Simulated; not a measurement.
**ZrTiSi4: properties of a relaxed candidate**

The task, for ZrTiSi4: see whether it has a gap, which orbitals make up the states near it and how charge is shared, tighten the relaxation, test it by its phonons and get its elastic tensor.

Computed with an electronic-structure code (DFT PBE, scalar-relativistic, plane waves, PAW, unless a step's input says otherwise).

### Step 1. The structure to begin with

It takes space group Amm2 (No. 38, orthorhombic). The conventional cell has a = 3.629 Å, b = 3.623 Å, c = 14.230 Å, α = 90.00°, β = 90.00°, γ = 90.00°. Zr (site symmetry mm2) is surrounded by 10 Si at 2.70 to 3.03 Å. Ti (site symmetry mm2) has 10 Si at 2.62 to 2.80 Å as nearest neighbours. Around Si (site symmetry mm2) lie 2 Si at 2.41 Å and 4 Zr at 2.70 Å and 2 Ti at 2.80 Å. Si (site symmetry mm2) is surrounded by 6 Si at 2.41 to 3.12 Å and 4 Ti at 2.62 Å and 2 Zr at 3.03 Å. Si (site symmetry mm2) has 4 Si at 2.56 Å and 2 Ti at 2.69 Å and 2 Zr at 2.81 Å as nearest neighbours. Si (site symmetry mm2) is surrounded by 4 Si at 2.56 Å and 2 Ti at 2.70 Å and 2 Zr at 2.81 Å.

Structure file:

```xyz
6
Lattice="3.6286 0.0000 0.0000 0.0000 1.8115 7.1149 0.0000 -1.8115 7.1149" Properties=species:S:1:pos:R:3 pbc="T T T"
Zr    1.8143    0.0000    1.5117
Ti    0.0000    0.0000   12.7661
Si    0.0000    0.0000    7.7856
Si    1.8143    0.0000    6.1992
Si    0.0000    0.0000    3.6563
Si    1.8143    0.0000   10.7706
```

It is the end of an earlier relaxation with the same method, from a generated guess; it needn't be the stable form of this composition. At a tolerance of 0.05 Å it has space group Amm2 (No. 38); it has 15.59 Å³/atom, an uncorrected energy of -0.61 eV/atom over the elements.

### Step 2. Static run: bands, density of states and charges

input.yaml reads:

```yaml
crystal:
  lattice:
    - [3.6285787763, 0.0, 0.0]
    - [0.0, 1.8115294477, 7.1149072781]
    - [0.0, -1.8115294477, 7.1149072781]
  atoms:
    - { symbol: Zr, position: [0.5, 0.1062360035, 0.1062360035] }
    - { symbol: Ti, position: [0.0, 0.8971365996, 0.8971365996] }
    - { symbol: Si, position: [0.0, 0.5471311452, 0.5471311452] }
    - { symbol: Si, position: [0.5, 0.435645769, 0.435645769] }
    - { symbol: Si, position: [0.0, 0.256944186, 0.256944186] }
    - { symbol: Si, position: [0.5, 0.7569062968, 0.7569062968] }
basis:
  ecutwfc: 420
kpoints:
  mp_grid: { grid: [10, 10, 10] }
  band_path:
    path:
      - [[0.0, 0.0, 0.0], [0.0, -0.5, -0.5], [0.0, -0.26620662, -0.73379338]]
      - [[0.0, 0.26620662, -0.26620662], [0.0, 0.0, 0.0], [-0.5, 0.0, 0.0], [-0.5, 0.26620662, -0.26620662]]
      - [[-0.5, -0.26620662, -0.73379338], [-0.5, -0.5, -0.5], [0.0, -0.5, -0.5]]
      - [[0.0, 0.0, 0.0], [0.0, 0.0, -0.5], [-0.5, 0.0, -0.5], [-0.5, 0.0, 0.0], [-0.5, -0.5, -0.5]]
    npoints: 14
hamiltonian:
  xc: pbe
scf:
  occupations: { method: gaussian, width: 0.1 }
  n_extra_bands: 15
output:
  forces: true
  stress: true
  eigenvalues: true
  populations: true
  dos: { projected: true, de: 0.02, nscf_kmesh: { grid: [12, 12, 12] } }
  bader: true
```

Run with:

```
$ dft run input.yaml --threads 1 --pin off --max-ram 2560MiB --backend cpu --events-out ev --progress --plain --runs-dir out
```

The log of the run:

```text
Warning: RAYON_NUM_THREADS=1 ignored (pool sized by the plan → 1); use --threads N
basis.fft_grid_basis auto: the FFT boxes are laid along the combinations [[1, 0, 0], [0, 1, -1], [0, 0, 1]] of the cell's own vectors, 3.629, 3.623 and 7.342 Å long. The dense box has 25×25×50 points. Along the cell's own vectors, as sized, it would have 25×50×50, 2.00 times as many. Of the 4 symmetry operations that the crystal satisfies within crystal.symmetry.tolerance (time reversal apart; of a slab, those that keep its plane) the dense box along the cell's own vectors carries 4, and the one as laid loses 2 of those. basis.fft_grid_basis: typed keeps the cell's own vectors: state it where this run's energies or levels are differenced outside the engine with another run's, or held beside a run that keeps those vectors.
scf.n_extra_bands = 15 over 20 filled bands (N_el = 40.0): the run solves 35 bands
Engine: dft, x86_64-unknown-linux-gnu
Pseudopotentials: kind: paw
Pseudopotential: Zr, paw, valence charge 12, recommended cutoff 420 eV (normal), Zr.paw
Pseudopotential: Ti, paw, valence charge 12, recommended cutoff 420 eV (normal), Ti.paw
Pseudopotential: Si, paw, valence charge 4, recommended cutoff 420 eV (normal), Si.paw
Functional definition: PBE
  parameter kappa = 0.804
  parameter beta = 0.06672455060314922
  exchange = pbe_x(kappa = kappa, mu = beta*pi^2/3)
  correlation = pbe_c(beta = beta)
Crystal: 6 atoms, lattice volume = 93.537 Å³
Basis set: ecut = 420 eV, 1813 PW (Γ), FFT grids on a1, a2−a3, a3, exchange–correlation on 50×50×100 points (8 copies of the dense FFT grid, shifted against one another)
Bands: 35, of which v1, the nominal top of the filled ones, is band 20 counted from 1 (19 counted from 0)
Symmetry: 4 space group operations
Space group: Amm2 (ITA 38), of the structure as read, at distance tolerance 4.5e-5 Å
k-points: 186 of 1000 (time reversal used)
Non-local potential: Zr, projectors of the file, l = 0: 3, l = 1: 2, l = 2: 2, l = 3: 2
Non-local potential: Ti, projectors of the file, l = 0: 3, l = 1: 2, l = 2: 3, l = 3: 1
Non-local potential: Si, projectors of the file, l = 0: 2, l = 1: 2, l = 2: 2
PAW form: soft (Blöchl's): semilocal exchange-correlation on the pseudo side does not see the compensation charge
PAW one-centre angular grid: Zr, 590 points (default); XC on 64 Gauss nodes
PAW one-centre angular grid: Ti, 590 points (default); XC on 64 Gauss nodes
PAW one-centre angular grid: Si, 110 points (default); XC on 64 Gauss nodes
Initial density: superposition of atomic densities (neutral atoms: chi_scale 0, normalization atom), corrected by the library's trained network
Initial wavefunctions: pseudopotential atomic-orbital guess
Functional: x = pbe(κ = 0.804, μ = 0.2195149727645171), c = pbe(β = 0.06672455060314922)
SCF iter   1: F=—  HF=-9230.386465 eV  |F-HF|=—  |Δ(HF+E_count)|=         —  Δρ=4.47e-3  dr2=6.32e-2  ethr=1.77e-3  ⟨swp⟩=5.4  Hψ=30199  notcnv=0  defer=180
preconditioner: auto → Kerker (q_TF=auto, 2.368 Å⁻¹)  [metal: Δε(μ)=0.022 eV  Ē_g=8.431 eV  σ=0.100 eV  W_gap=0.12  n_scr=18 (ndim 8)  ℏωp=18.8 eV  f_vac=0.000  D(μ)=1.55/eV (n_scr^D=4)]
SCF iter   2: F=—  HF=-9230.382298 eV  |F-HF|=—  |Δ(HF+E_count)|=   4.17e-3  Δρ=2.57e-3  dr2=2.52e-2  ethr=1.58e-4  ⟨swp⟩=1.0  Hψ=7998  notcnv=0  defer=289
SCF iter   3: F=—  HF=-9230.379594 eV  |F-HF|=—  |Δ(HF+E_count)|=   2.70e-3  Δρ=2.98e-4  dr2=3.27e-4  ethr=6.30e-5  ⟨swp⟩=2.0  Hψ=5777  notcnv=0  defer=289
SCF iter   4: F=—  HF=-9230.379550 eV  |F-HF|=—  |Δ(HF+E_count)|=   4.36e-5  Δρ=9.16e-5  dr2=1.45e-5  ethr=8.19e-7  ⟨swp⟩=2.4  Hψ=6844  notcnv=0  defer=289
SCF iter   5: F=—  HF=-9230.379572 eV  |F-HF|=—  |Δ(HF+E_count)|=   2.15e-5  Δρ=2.22e-5  dr2=8.98e-7  ethr=3.63e-8  ⟨swp⟩=2.3  Hψ=7376  notcnv=0  defer=290
SCF iter   6: F=-9230.379572 eV  HF=-9230.379572 eV  |F-HF|=1.18e-8  |Δ(HF+E_count)|=   1.41e-7  Δρ=4.36e-6  dr2=2.56e-8  ethr=2.50e-10  ⟨swp⟩=9.2  Hψ=32864  notcnv=0
SCF 1 converged in 6 iterations: F = -9230.379572 eV  dr2 = 2.56e-8
NSCF: frozen V_eff on 158 k-points
NSCF: frozen V_eff on 301 k-points
SCF converged after 6 iterations
Free energy (F): -9230.379572 eV
Harris-Foulkes:  -9230.379572 eV  (|F-HF|=1.18e-8)
Internal energy: -9230.371580 eV  (E = F + TS)
E sigma→0 (E₀):  -9230.375576 eV
Entropy (-TS):   -0.007992 eV (-1.332 meV/atom)
Fermi energy:    12.660449 eV
--- Per-component energies (eV) ---
  E_band       = -179.389460
  E_kinetic    = 777.077158
  E_local      = -1819.819694  (includes V_loc(G=0)·N_el)
  E_nonlocal   = 189.894303
  E_hartree    = 721.618809
  E_xc         = -486.159944
  E_vxc        = -508.485183  (∫ρ·V_xc dr)
  E_paw        = -6052.634297  (= ΣΔE_a)
  E_vpaw       = -261.294123  (= ΣTr[D̂ρ^β])
  E_aug_tail   = 0.000166  (compensation charges beyond the density's cutoff)
  E_ewald      = -2560.348082
  E_smearing   = -0.007992  (= −TS)
  E_closure    = 0.000000  (closes the sum)
  Σ components = -9230.379572   (vs F -9230.379572, Δ=0.00e0)
--- Forces (eV/Å), atoms counted from 1 ---
  atom   1  Zr     0.00000000     0.00000000     0.00059100
  atom   2  Ti     0.00000000     0.00000000     0.00192906
  atom   3  Si     0.00000000    -0.00000000    -0.00180193
  atom   4  Si     0.00000000     0.00000000     0.00054489
  atom   5  Si     0.00000000     0.00000000     0.00037149
  atom   6  Si     0.00000000    -0.00000000    -0.00167095
  max |Σ_I F_I| component: 3.64e-5 eV/Å
--- Stress (GPa, compression-positive) ---
        0.002048       0.000000      -0.000000
        0.000000       0.001882       0.000000
       -0.000000       0.000000       0.006348
  P = ⅓ Tr σ = 0.0034 GPa (0.034 kbar)
--- Band table (eV; the first three rows and the last of 186) ---
  k-point 0: bands = ["-44.2867", "-35.9799", "-20.6144", "-20.5861", "-20.5631", "-14.1643", "-14.0426", "-14.0168", "0.0865", "2.0588", "4.5748", "9.1869", "9.6993", "9.7731", "9.7851", "10.1536", "10.3785", "10.5082", "10.5974", "12.9600", "13.1146", "13.7425", "13.9728", "14.2619", "14.3182", "14.8776", "15.4041", "15.4086", "16.3406", "16.6476", "16.7016", "17.1754", "18.4829", "19.3268", "20.1372"]
  k-point 1: bands = ["-44.2864", "-35.9788", "-20.6197", "-20.5855", "-20.5627", "-14.1615", "-14.0636", "-14.0148", "0.2074", "2.0922", "4.7277", "8.4102", "9.4958", "9.7890", "9.8620", "10.0410", "10.0710", "10.8132", "10.9321", "13.0573", "13.1422", "13.7039", "13.8988", "13.9272", "14.5145", "14.7120", "15.5882", "15.8891", "15.9869", "16.5274", "17.1991", "17.6244", "18.5522", "19.1140", "19.1581"]
  k-point 2: bands = ["-44.2857", "-35.9758", "-20.6334", "-20.5838", "-20.5614", "-14.1541", "-14.1179", "-14.0095", "0.5600", "2.1996", "5.1470", "7.0705", "8.7107", "9.7938", "9.8389", "10.0916", "10.2193", "10.9732", "11.2541", "12.5835", "13.1765", "13.4671", "13.6983", "14.0391", "14.3459", "15.0525", "15.6634", "16.1172", "16.1202", "17.3568", "17.5381", "17.9729", "18.2400", "18.4750", "18.9388"]
  k-point 185: bands = ["-44.2839", "-35.9684", "-20.6141", "-20.6098", "-20.5804", "-14.2223", "-14.1372", "-14.0224", "3.0456", "3.1763", "3.7595", "3.8315", "8.7293", "9.0854", "9.5909", "9.7093", "10.5126", "10.6899", "11.7058", "11.9210", "12.7920", "12.9942", "14.1577", "14.8444", "15.1706", "15.3344", "15.5958", "15.9021", "16.7275", "16.7627", "17.5861", "18.3949", "18.7554", "19.2892", "20.0176"]
--- Löwdin populations: 6 sites ---
  site symbol       q [e]
     0     Zr     11.8200
     1     Ti     11.5670
     2     Si      4.1027
     3     Si      4.1014
     4     Si      4.0300
     5     Si      4.0310
  spilling = 0.008696 (of n_electrons = 40.000000)
--- Bader charges: 6 sites ---
  site symbol  charge [e]  shift [e]
     0     Zr      1.2937     0.0003
     1     Ti      1.1750     0.0065
     2     Si     -0.8566     0.0007
     3     Si     -0.6624     0.0027
     4     Si     -0.4743     0.0013
     5     Si     -0.4754     0.0015
  estimated error of the sums over rays = 8.5e-4 e
```

Run time: 3.8 min. Hardware: 1 thread of Intel Xeon Platinum 8259CL at 2.50GHz (Skylake/Cascade Lake), shared host; peak memory 0.94 GiB.

Per atom:

| atom | Löwdin electrons | Bader charge (e) | Bader volume (Å³) |
| --- | --- | --- | --- |
| Zr1 | 11.82 | +1.29 | 14.0 |
| Ti2 | 11.57 | +1.18 | 10.4 |
| Si3 | 4.10 | -0.86 | 18.1 |
| Si4 | 4.10 | -0.66 | 17.3 |
| Si5 | 4.03 | -0.47 | 16.9 |
| Si6 | 4.03 | -0.48 | 16.9 |

The Löwdin counts miss 0.35 of the 40 electrons, which the atomic orbitals do not span, so they are no charges.

bands.tsv at the labelled points (eV, zero at the Fermi level; the bands nearest the Fermi level):

```
point  band 17  band 18  band 19  band 20  band 21  band 22  band 23  band 24
    Γ    -2.28    -2.15    -2.06     0.30     0.45     1.08     1.31     1.60
    Y    -2.49    -1.95    -1.29     0.43     0.68     0.84     1.05     1.71
   C0    -1.57    -1.39    -0.84    -0.66    -0.14     1.01     1.39     1.47
   Σ0    -1.57    -1.39    -0.84    -0.66    -0.14     1.01     1.39     1.47
    Γ    -2.28    -2.15    -2.06     0.30     0.45     1.08     1.31     1.60
    Z    -1.75    -1.73    -0.17     0.09     0.18     0.69     1.28     1.50
   A0    -3.44    -2.94    -2.33    -2.10     1.56     1.67     2.09     2.17
   E0    -3.44    -2.94    -2.33    -2.10     1.56     1.67     2.09     2.17
    T    -2.15    -1.97    -0.95    -0.74     0.13     0.33     1.50     2.18
    Y    -2.49    -1.95    -1.29     0.43     0.68     0.84     1.05     1.71
    Γ    -2.28    -2.15    -2.06     0.30     0.45     1.08     1.31     1.60
    S    -1.70    -1.53    -0.76    -0.59    -0.35     1.01     1.18     1.45
    R    -3.54    -3.09    -2.24    -2.12     1.53     1.68     2.20     2.24
    Z    -1.75    -1.73    -0.17     0.09     0.18     0.69     1.28     1.50
    T    -2.15    -1.97    -0.95    -0.74     0.13     0.33     1.50     2.18
```

States per cell in windows of 1 eV, from dos.tsv and pdos.tsv (zero at the Fermi level):

```csv
from,to,total,Zr 4d,Ti 3d,Si 3s,Si 3p
-8,-7,1.59,0.13,0.10,0.78,0.50
-7,-6,1.14,0.11,0.08,0.50,0.39
-6,-5,1.73,0.15,0.10,0.28,1.05
-5,-4,2.14,0.23,0.16,0.25,1.33
-4,-3,3.41,0.47,0.35,0.23,2.18
-3,-2,4.45,0.90,0.84,0.16,2.39
-2,-1,3.30,0.85,0.92,0.12,1.29
-1,0,1.47,0.40,0.53,0.05,0.44
0,1,2.86,0.61,1.19,0.19,0.68
1,2,4.66,0.84,2.03,0.40,0.95
2,3,5.00,1.20,1.45,0.63,1.08
3,4,4.81,1.34,0.90,0.46,1.25
4,5,3.99,0.77,0.46,0.29,1.46
```

The solved bands begin to run out at 5.9 eV, so nothing above is shown.

Below -8 eV lie 21 or so more states.

### Step 3. A run with other settings

input.yaml reads:

```yaml
crystal:
  lattice:
    - [3.6285787763, 0.0, 0.0]
    - [0.0, 1.8115294477, 7.1149072781]
    - [0.0, -1.8115294477, 7.1149072781]
  atoms:
    - { symbol: Zr, position: [0.5, 0.1062360035, 0.1062360035] }
    - { symbol: Ti, position: [0.0, 0.8971365996, 0.8971365996] }
    - { symbol: Si, position: [0.0, 0.5471311452, 0.5471311452] }
    - { symbol: Si, position: [0.5, 0.435645769, 0.435645769] }
    - { symbol: Si, position: [0.0, 0.256944186, 0.256944186] }
    - { symbol: Si, position: [0.5, 0.7569062968, 0.7569062968] }
basis:
  ecutwfc: 420
kpoints:
  mp_grid: { grid: [10, 10, 10] }
hamiltonian:
  xc: pbe
  hubbard: { sites: [{ species: Ti, l: d, u_eff: 20.0 }] }
scf:
  occupations: { method: gaussian, width: 0.1 }
  max_iter: 80
output:
  forces: true
  eigenvalues: true
  stress: true
```

Run with:

```
$ dft run input.yaml --threads 1 --pin off --max-ram 2560MiB --backend cpu --events-out ev --progress --plain --runs-dir out
```

The log of the run (excerpt; [...] marks lines left out):

```text
Warning: RAYON_NUM_THREADS=1 ignored (pool sized by the plan → 1); use --threads N
[...]
Zr: projections on atomic orbitals take those of the free atom [Ar 3d10] 4s2 4p6 4d2 5s2, of charge +0.00 (hamiltonian.pseudopotentials.projection_atoms); the dataset's partial waves leave at most 4.4e-6 of an orbital's norm unspanned inside its sphere
[...]
  atom   4  Si     0.00000000     0.00000000     1.67589591
  atom   5  Si     0.00000000    -0.00000000    -2.32267065
  atom   6  Si     0.00000000    -0.00000000    -2.44290730
[...]
--- Stress (GPa, compression-positive) ---
       25.155723      -0.000000       0.000000
       -0.000000      29.591610       0.000000
        0.000000       0.000000      26.745983
  P = ⅓ Tr σ = 27.1644 GPa (271.644 kbar)
--- Band table (eV; the first three rows and the last of 186) ---
[... band rows left out ...]
[...]
Occupation matrices written to <dir>
```

Run time: 1.9 min. Hardware: 1 thread of Intel Xeon Platinum 8259CL at 2.50GHz (Skylake/Cascade Lake), shared host; peak memory 0.98 GiB.

### Step 4. A look at that input

The program finished normally, with warnings (filled band counts differ across k points). It gives a pressure of 27 GPa and a largest force of 2.4 eV/Å, far from the sound run.

The suspect setting: hamiltonian.hubbard.sites is [{species: Ti, l: d, u_eff: 20.0}]. The Hubbard parameter is far from any physical value.

The way back: delete hamiltonian.hubbard.sites.

| run | ending | energy change | pressure (GPa) | gap (eV) | force (eV/Å) | cycles | time |
| --- | --- | --- | --- | --- | --- | --- | --- |
| step 2 | converged | 0 | 0.0 | 0.00 | 0.00 | 6 | 3.8 min |
| altered | converged | +2.24 eV/atom (U changed: no physical gain or loss) | 27.2 | 0.00 | 2.44 | 15 | 1.9 min |

Changing the Hubbard U moves the energy by +2.24 eV/atom, and the pressure goes from 0.0 to 27.2 GPa and the largest force goes from 0.00 to 2.44 eV/Å. The U term adds an energy of its own, so the shift says nothing about which run is better.

(Part 1 of 3 ends here.)
